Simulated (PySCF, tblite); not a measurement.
**C₇H₁₁FO: infrared bands, NMR shifts and electronic excitations in gas and solvents**

Aim: compute the infrared bands, NMR shifts and electronic excitations of C₇H₁₁FO (`CC[C@@H]1CC[C@@H]1C(=O)F`), and see what a dielectric continuum does where one was used.

Programs: tblite 0.8.0 and PySCF 2.14.0, with density-fitted response routines of our own. Each step states its level of theory. These are calculated values for one molecule, in the gas phase or a continuum, unless marked as measured. Atoms are numbered from 0 throughout.

### Step 1. Starting geometry

20 atoms, charge 0, multiplicity 1; geometry from: force field or distance geometry start.

Bonds of the start (Å): C0–C1 1.53, C1–C2 1.54, C2–C3 1.55, C3–C4 1.53, C4–C5 1.54, C5–C6 1.54, C6–O7 1.23, C6–F8 1.33, C5–C2 1.58, C0–H9 1.09, C0–H10 1.10, C0–H11 1.09, C1–H12 1.08, C1–H13 1.10, C2–H14 1.09, C3–H15 1.11, C3–H16 1.08, C4–H17 1.10, C4–H18 1.09, C5–H19 1.11.

### Step 2. Optimising the geometry with GFN2-xTB

The job: settings as JSON, then the geometry in Å.

```
{"job": {"kind": "relax", "xc": "GFN2-xTB", "basis": "xTB"}, "charge": 0, "multiplicity": 1}
C      2.334400    -0.260500    -0.931600
C      1.102700     0.521500    -0.461700
C      0.268600    -0.338900     0.497700
C     -0.580800    -1.458000    -0.168000
C     -1.778700    -0.501500    -0.161400
C     -1.100400     0.271300     0.984900
C     -1.246600     1.808000     1.033000
O     -0.673800     2.591700     1.794400
F     -2.098600     2.345900     0.159000
H      2.936600    -0.584400    -0.080900
H      2.032500    -1.150000    -1.497900
H      2.939700     0.367200    -1.578600
H      0.517600     0.850300    -1.307100
H      1.455500     1.415400     0.069400
H      0.872200    -0.683500     1.333000
H     -0.727200    -2.332500     0.506900
H     -0.257700    -1.816200    -1.139000
H     -1.878400     0.064800    -1.099700
H     -2.744700    -0.948400     0.076300
H     -1.378000    -0.151700     1.968100
```

Started as:

```bash
$ OMP_NUM_THREADS=1 python probes_run.py task.json out
```

This one command runs all jobs of the session in turn.

Log:

```text
step      E/eV     max force
  0    -799.48921    3.562
  1    -799.55360    4.887
  2    -799.67512    0.688
  3    -799.69561    0.474
  4    -799.72640    0.266
  5    -799.73087    0.197
  6    -799.73812    0.147
  7    -799.74035    0.150
  8    -799.74259    0.110
  9    -799.74381    0.096
 10    -799.74541    0.113
 11    -799.74706    0.123
 12    -799.74937    0.151
 13    -799.75233    0.187
 14    -799.75596    0.176
 15    -799.75944    0.168
 16    -799.76205    0.108
 17    -799.76373    0.096
 18    -799.76492    0.090
 19    -799.76596    0.078
 20    -799.76713    0.079
 21    -799.76851    0.096
 22    -799.76996    0.095
 23    -799.77128    0.087
 24    -799.77252    0.086
 25    -799.77387    0.087
 26    -799.77537    0.098
 27    -799.77688    0.095
 28    -799.77837    0.097
 29    -799.77990    0.081
 30    -799.78144    0.104
 31    -799.78270    0.093
 32    -799.78349    0.056
 33    -799.78407    0.049
 34    -799.78461    0.057
 35    -799.78512    0.057
 36    -799.78557    0.048
 37    -799.78595    0.044
 38    -799.78630    0.039
 39    -799.78663    0.051
 40    -799.78697    0.045
 41    -799.78735    0.053
 42    -799.78784    0.065
 43    -799.78845    0.062
 44    -799.78913    0.057
 45    -799.78983    0.061
 46    -799.79055    0.061
 47    -799.79133    0.066
 48    -799.79216    0.066
 49    -799.79291    0.070
 50    -799.79364    0.080
 51    -799.79432    0.062
 52    -799.79524    0.082
 53    -799.79581    0.073
 54    -799.79634    0.068
 55    -799.79704    0.058
 56    -799.79764    0.153
 57    -799.79898    0.085
 58    -799.80026    0.067
 59    -799.80177    0.184
 60    -799.80238    0.089
 61    -799.80379    0.102
 62    -799.80449    0.461
 63    -799.80634    0.064
 64    -799.80712    0.062
 65    -799.80844    0.138
 66    -799.80916    0.071
 67    -799.80967    0.053
 68    -799.80996    0.057
 69    -799.81023    0.050
 70    -799.81052    0.062
 71    -799.81065    0.049
 72    -799.81079    0.034
 73    -799.81086    0.018
 74    -799.81093    0.017
 75    -799.81101    0.022
 76    -799.81110    0.026
 77    -799.81119    0.036
 78    -799.81126    0.020
 79    -799.81133    0.018
 80    -799.81142    0.019
 81    -799.81155    0.022
 82    -799.81168    0.022
 83    -799.81179    0.021
 84    -799.81186    0.021
 85    -799.81193    0.021
 86    -799.81203    0.028
 87    -799.81219    0.039
 88    -799.81238    0.032
 89    -799.81256    0.030
 90    -799.81268    0.026
 91    -799.81280    0.026
 92    -799.81292    0.029
 93    -799.81306    0.021
 94    -799.81319    0.024
 95    -799.81333    0.042
 96    -799.81348    0.041
 97    -799.81368    0.044
 98    -799.81388    0.034
 99    -799.81416    0.048
100    -799.81447    0.046
101    -799.81491    0.059
102    -799.81528    0.054
103    -799.81584    0.071
104    -799.81635    0.073
105    -799.81708    0.103
106    -799.81771    0.056
107    -799.81841    0.047
108    -799.81881    0.059
109    -799.81915    0.036
110    -799.81928    0.023
111    -799.81936    0.024
112    -799.81943    0.026
113    -799.81951    0.025
114    -799.81957    0.018
115    -799.81962    0.017
116    -799.81965    0.015
117    -799.81969    0.013
118    -799.81974    0.016
119    -799.81978    0.014
120    -799.81981    0.011
121    -799.81983    0.009
```

The steps of the relaxation: (not every step is listed)

```csv
step,energy from step 0 (eV),largest force (eV/Å)
0,0.0000,3.5616
1,-0.0644,4.8867
2,-0.1859,0.6880
3,-0.2064,0.4736
4,-0.2372,0.2656
5,-0.2417,0.1974
6,-0.2489,0.1474
7,-0.2511,0.1498
8,-0.2534,0.1102
18,-0.2757,0.0900
28,-0.2892,0.0968
38,-0.2971,0.0391
48,-0.3030,0.0657
58,-0.3111,0.0675
68,-0.3208,0.0568
78,-0.3220,0.0199
88,-0.3232,0.0316
98,-0.3247,0.0339
108,-0.3296,0.0590
116,-0.3304,0.0148
117,-0.3305,0.0128
118,-0.3305,0.0158
119,-0.3306,0.0144
120,-0.3306,0.0110
121,-0.3306,0.0089
```

Distances of close pairs at the start and the end, largest changes first:

| bond | before (Å) | after (Å) | change (Å) |
| --- | --- | --- | --- |
| C5–C6 | 1.544 | 1.484 | -0.061 |
| C6–O7 | 1.234 | 1.182 | -0.052 |
| C6–F8 | 1.334 | 1.369 | +0.035 |
| C3–H15 | 1.114 | 1.087 | -0.027 |
| C2–C3 | 1.555 | 1.538 | -0.017 |
| C5–H19 | 1.106 | 1.091 | -0.015 |
| C1–C2 | 1.535 | 1.521 | -0.014 |
| C2–C5 | 1.576 | 1.562 | -0.014 |

The end geometry stands in the next job.

### Step 3. Infrared spectrum with GFN2-xTB

The job: settings as JSON, then the geometry in Å.

```
{"job": {"kind": "ir", "xc": "GFN2-xTB", "basis": "xTB"}, "charge": 0, "multiplicity": 1}
C      2.399676    -0.314006    -0.778115
C      1.255753     0.529976    -0.226811
C      0.200814    -0.350344     0.425190
C     -0.711234    -1.171865    -0.501147
C     -1.932345    -0.699448     0.299058
C     -1.061666     0.341932     1.030900
C     -1.232450     1.748018     0.588910
O     -1.078721     2.747927     1.199449
F     -1.606277     1.837842    -0.724730
H      2.900914    -0.851930     0.023587
H      2.023586    -1.038916    -1.496287
H      3.129643     0.318189    -1.276473
H      0.811010     1.103862    -1.042013
H      1.643043     1.238230     0.510320
H      0.673198    -0.976280     1.184838
H     -0.534096    -2.244506    -0.514119
H     -0.710568    -0.795956    -1.521993
H     -2.753860    -0.292087    -0.285276
H     -2.318308    -1.453118     0.980832
H     -1.103260     0.333159     2.120843
```

Log:

```text
mode    cm-1     km/mol
  1      47.4      0.56
  2      64.5      0.60
  3      97.9      0.03
  4     119.0      2.45
  5     205.2      0.23
  6     236.2      1.05
  7     256.0      0.56
  8     400.2      1.68
  9     405.2      0.19
 10     431.6      3.95
 11     574.3     20.08
 12     672.7     16.06
 13     742.4     13.71
 14     782.6     34.75
 15     806.6      8.70
 16     832.7     19.34
 17     896.1     11.87
 18     953.3     99.39
 19     998.6     27.79
 20    1006.1      1.78
 21    1009.8     40.04
 22    1048.0      7.91
 23    1079.5     15.68
 24    1086.7      8.49
 25    1129.2     55.41
 26    1156.0     36.49
 27    1173.0      6.91
 28    1184.9      5.02
 29    1205.7      1.27
 30    1232.7      5.93
 31    1251.9      2.78
 32    1255.8      1.80
 33    1266.3      1.75
 34    1295.0      7.20
 35    1310.8      5.61
 36    1359.1      1.17
 37    1414.6      1.88
 38    1466.9      0.59
 39    1481.5      0.70
 40    1490.8      0.51
 41    1501.9      3.34
 42    1504.1      2.34
 43    1852.9    496.83
 44    2961.0     15.58
 45    2970.6     30.61
 46    2985.7     23.37
 47    2991.9     22.36
 48    3013.5      4.72
 49    3025.2     28.49
 50    3029.5     24.50
 51    3031.4     37.47
 52    3034.3     69.98
 53    3040.2     40.56
 54    3048.2     29.65
```

Which atoms move in the most intense modes:

```csv
cm⁻¹,km/mol,atoms
953,99.4,"C6 26 %, H18 12 %"
1010,40.0,"H11 21 %, H15 13 %"
1129,55.4,"C5 21 %, C2 14 %, H19 14 %"
1156,36.5,"H19 17 %, C6 11 %, C2 11 %, C3 10 %"
1853,496.8,"C6 61 %, O7 38 %"
3031,37.5,H18 69 %
3034,70.0,H9 77 %
3040,40.6,H10 80 %
```

### Step 4. Geometry optimisation at PBE0-D3(BJ)/def2-SVP

The job: settings as JSON, then the geometry in Å.

```
{"job": {"xc": "PBE0", "basis": "def2-SVP", "d3": "d3bj", "grid": 1, "shake": 0.01, "kind": "geom"}, "charge": 0, "multiplicity": 1}
C      2.420090    -0.339560    -0.773930
C      1.250080     0.525450    -0.228970
C      0.180610    -0.352660     0.416540
C     -0.678000    -1.169610    -0.504670
C     -1.935160    -0.706130     0.288510
C     -1.065570     0.346750     1.028510
C     -1.222870     1.746020     0.589150
O     -1.063260     2.753380     1.194400
F     -1.608110     1.843250    -0.705380
H      2.898220    -0.854370     0.033610
H      2.014720    -1.041830    -1.487460
H      3.135450     0.319100    -1.269770
H      0.782730     1.114080    -1.051610
H      1.626360     1.240990     0.517330
H      0.668750    -0.987040     1.185100
H     -0.534620    -2.230450    -0.506640
H     -0.708630    -0.784840    -1.524050
H     -2.763120    -0.286250    -0.279450
H     -2.320460    -1.460950     0.983120
H     -1.128200     0.340060     2.125760
```

Log:

```text
step   0  E = -447.61018902  max force = 0.033423
step   1  E = -447.61581586  max force = 0.005412
step   2  E = -447.61599235  max force = 0.003650
step   3  E = -447.61606695  max force = 0.001578
step   4  E = -447.61613292  max force = 0.001964
step   5  E = -447.61618920  max force = 0.001084
step   6  E = -447.61624388  max force = 0.001191
step   7  E = -447.61626534  max force = 0.000771
step   8  E = -447.61627784  max force = 0.000340
optimisation converged
```

It took 2.5 min on 1 thread of Arm Neoverse V1, shared host; peak memory 0.83 GiB.

The steps of the relaxation:

| step | energy from step 0 (eV) | largest force component (eV/Å) |
| --- | --- | --- |
| 0 | 0.0000 | 1.7187 |
| 1 | -0.1531 | 0.2783 |
| 2 | -0.1579 | 0.1877 |
| 3 | -0.1599 | 0.0811 |
| 4 | -0.1617 | 0.1010 |
| 5 | -0.1633 | 0.0557 |
| 6 | -0.1648 | 0.0612 |
| 7 | -0.1653 | 0.0396 |
| 8 | -0.1657 | 0.0175 |

Distances of close pairs at the start and the end, largest changes first:

| bond | before (Å) | after (Å) | change (Å) |
| --- | --- | --- | --- |
| C2–C3 | 1.501 | 1.543 | +0.042 |
| C0–C1 | 1.554 | 1.521 | -0.033 |
| C0–H9 | 1.070 | 1.102 | +0.031 |
| C3–H15 | 1.070 | 1.100 | +0.029 |
| C0–H10 | 1.080 | 1.101 | +0.021 |
| C3–C4 | 1.557 | 1.538 | -0.019 |
| C5–C6 | 1.475 | 1.492 | +0.017 |
| C1–H12 | 1.114 | 1.103 | -0.011 |

The next job starts from the end point, and lists it.

```
                         at the end point                value
  point group (found at 0.08 Å tolerance)                   C1
rotational constants (GHz, main isotopes)  2.285, 1.267, 1.018
                        dipole moment (D)                 3.09
```

### Step 5. Nuclear shieldings: PBE0/pcSseg-1

The job: settings as JSON, then the geometry in Å.

```
{"job": {"kind": "nmr", "xc": "PBE0", "basis": "pcSseg-1"}, "charge": 0, "multiplicity": 1}
C      2.431757    -0.522446    -0.607174
C      1.350728     0.432619    -0.125634
C      0.148923    -0.293457     0.445803
C     -0.768885    -1.113799    -0.484044
C     -1.980945    -0.601291     0.312052
C     -1.101006     0.515454     0.926395
C     -1.232225     1.852833     0.278178
O     -1.196959     2.921889     0.784228
F     -1.392852     1.749206    -1.061021
H      2.795518    -1.162916     0.212166
H      2.053915    -1.184678    -1.402147
H      3.297061     0.022103    -1.013450
H      1.024260     1.072884    -0.962411
H      1.760116     1.111939     0.642126
H      0.472482    -0.920263     1.293872
H     -0.609612    -2.200945    -0.524834
H     -0.756478    -0.716361    -1.509723
H     -2.867026    -0.282702    -0.254219
H     -2.298546    -1.306755     1.092860
H     -1.174188     0.682123     2.009055
```

Level: GIAO PBE0/pcSseg-1 NMR shielding, non-relativistic, gas phase.

Log:

```text
coarse grid: 16600 points
cycle   1  E = -447.6415344512  dE =  1.236e+00  |g| = 9.118e-01  |ddm| = 3.915e+00
cycle   2  E = -447.2659299451  dE =  3.756e-01  |g| = 1.709e+00  |ddm| = 1.605e+00
cycle   3  E = -447.7910545333  dE = -5.251e-01  |g| = 2.564e-01  |ddm| = 1.163e+00
cycle   4  E = -447.8029048793  dE = -1.185e-02  |g| = 7.620e-02  |ddm| = 2.287e-01
cycle   5  E = -447.8037458826  dE = -8.410e-04  |g| = 2.149e-02  |ddm| = 5.168e-02
cycle   6  E = -447.8038398839  dE = -9.400e-05  |g| = 5.651e-03  |ddm| = 1.918e-02
cycle   7  E = -447.8038455698  dE = -5.686e-06  |g| = 1.441e-03  |ddm| = 4.477e-03
final grid: 160360 points
cycle   8  E = -447.8777498949  dE = -3.920e-05  |g| = 1.457e-02  |ddm| = 3.633e-02
cycle   9  E = -447.8776611007  dE =  8.879e-05  |g| = 2.599e-02  |ddm| = 2.878e-02
cycle  10  E = -447.8777927767  dE = -1.317e-04  |g| = 3.289e-03  |ddm| = 1.875e-02
cycle  11  E = -447.8777949167  dE = -2.140e-06  |g| = 3.304e-04  |ddm| = 2.288e-03
cycle  12  E = -447.8777949294  dE = -1.266e-08  |g| = 1.742e-04  |ddm| = 3.453e-04
cycle  13  E = -447.8777949344  dE = -5.027e-09  |g| = 3.596e-05  |ddm| = 1.254e-04
cycle  14  E = -447.8777949347  dE = -2.379e-10  |g| = 1.069e-05  |ddm| = 4.077e-05
converged SCF energy = -447.8777949347

GIAO shielding tensors (ppm)
atom      isotropic    diamagn.    paramagn.     s11        s22        s33       span
  0 C      172.128     245.120     -72.992    159.194    170.860    186.330     27.136
  1 C      156.575     246.719     -90.144    146.493    151.781    171.452     24.959
  2 C      143.993     248.860    -104.867    126.772    148.825    156.383     29.611
  3 C      156.853     248.674     -91.822    144.044    151.604    174.911     30.867
  4 C      163.153     250.663     -87.510    152.693    163.642    173.125     20.432
  5 C      140.196     253.483    -113.287    127.665    140.503    152.420     24.755
  6 C       13.444     250.302    -236.858   -111.214     48.333    103.213    214.427
  7 O     -131.451     399.746    -531.196   -420.581   -211.588    237.817    658.398
  8 F      138.177     479.866    -341.689    -99.198    232.315    281.415    380.613
  9 H       30.631      28.818       1.812     26.163     28.444     37.285     11.122
 10 H       30.356      29.336       1.021     25.642     29.861     35.565      9.923
 11 H       30.164      27.225       2.939     25.467     27.218     37.808     12.340
 12 H       29.969      31.756      -1.787     24.738     30.687     34.482      9.745
 13 H       29.918      31.202      -1.284     24.893     29.350     35.511     10.618
 14 H       28.942      33.492      -4.550     25.857     28.773     32.197      6.340
 15 H       29.293      30.644      -1.351     25.417     26.958     35.504     10.087
 16 H       29.188      31.142      -1.954     27.124     28.116     32.325      5.201
 17 H       29.274      29.330      -0.056     25.254     26.992     35.576     10.322
 18 H       29.202      30.225      -1.023     25.979     26.417     35.211      9.232
 19 H       28.443      32.316      -3.873     24.144     27.694     33.491      9.348
```

Wall time 36 s (1 thread of Arm Neoverse V1, shared host); peak memory 0.9 GiB.

Shifts follow as δ = σ(reference) − σ, with reference shieldings (ppm) from runs at the same level and on the same kind of geometry: 1H TMS 31.27, 13C TMS 184.4, 19F CFCl3 177.2, 17O H2O 334.6. The references are single molecules in the gas phase, so shifts against H2O, NH3, PH3, H3PO4 or CFCl3 are not on the usual liquid scales and can be off by tens of ppm. Atoms listed in one row are averaged.

```
       atoms                            environment  σ (ppm)  δ (ppm)  δ scaled to CDCl3
          C6            carbonyl carbon bonded to F     13.4    171.0              165.5
          C5                 sp3 CH α to a carbonyl    140.2     44.2               42.4
          C2                       sp3 CH in a ring    144.0     40.4               38.7
          C1                                sp3 CH2    156.6     27.8               26.5
          C3                      sp3 CH2 in a ring    156.9     27.6               26.3
          C4                      sp3 CH2 in a ring    163.2     21.3               20.1
          C0                          methyl carbon    172.1     12.3               11.4
         H19  hydrogen on an sp3 CH α to a carbonyl    28.44     2.82               2.89
         H14        hydrogen on an sp3 CH in a ring    28.94     2.32               2.42
         H16       hydrogen on an sp3 CH2 in a ring    29.19     2.08               2.19
         H18       hydrogen on an sp3 CH2 in a ring    29.20     2.06               2.17
         H17       hydrogen on an sp3 CH2 in a ring    29.27     1.99               2.11
         H15       hydrogen on an sp3 CH2 in a ring    29.29     1.97               2.09
         H13                 hydrogen on an sp3 CH2    29.92     1.35               1.49
         H12                 hydrogen on an sp3 CH2    29.97     1.30               1.45
H9, H10, H11            hydrogen on a methyl carbon    30.38     0.88               1.05
          O7                        carbonyl oxygen   -131.5    466.0                  –
          F8                   fluorine bonded to C    138.2     39.1                  –
```

The scaled column applies a straight-line fit of computed shieldings to shifts measured in CDCl3; 19F shifts take a fit of their own (root-mean-square error 0.21 ppm for H, 2.0 ppm for C).

Charges from the same density, by scheme (e):

| atoms | Mulliken | IAO | Hirshfeld | ESP fit |
| --- | --- | --- | --- | --- |
| C0 | -0.27 | -0.41 | -0.11 | -0.25 |
| C1 | -0.20 | -0.26 | -0.07 | 0.04 |
| C2 | -0.28 | -0.09 | -0.01 | -0.10 |
| C3 | -0.16 | -0.27 | -0.08 | -0.05 |
| C4 | -0.14 | -0.25 | -0.07 | -0.28 |
| C5 | -0.33 | -0.18 | -0.04 | -0.03 |
| C6 | 0.59 | 0.61 | 0.24 | 0.63 |
| O7 | -0.34 | -0.39 | -0.23 | -0.47 |
| F8 | -0.27 | -0.29 | -0.07 | -0.22 |

Mayer bond orders: C0–C1 1.06, C1–C2 1.02, C2–C3 0.99, C3–C4 1.04, C4–C5 0.98, C5–C6 0.97, C6–O7 2.08, C6–F8 0.95, C5–C2 0.95.

Ring of atoms C2, C3, C4, C5: NICS(0) -0.6, NICS(1) -0.8, NICS(1)zz 1.6 ppm (means of both faces). The ring holds saturated atoms, so no π current runs round it: these values come from its σ bonds, any local π bonds and neighbouring rings, and say nothing of aromaticity.

(Part 1 of 2 ends here.)
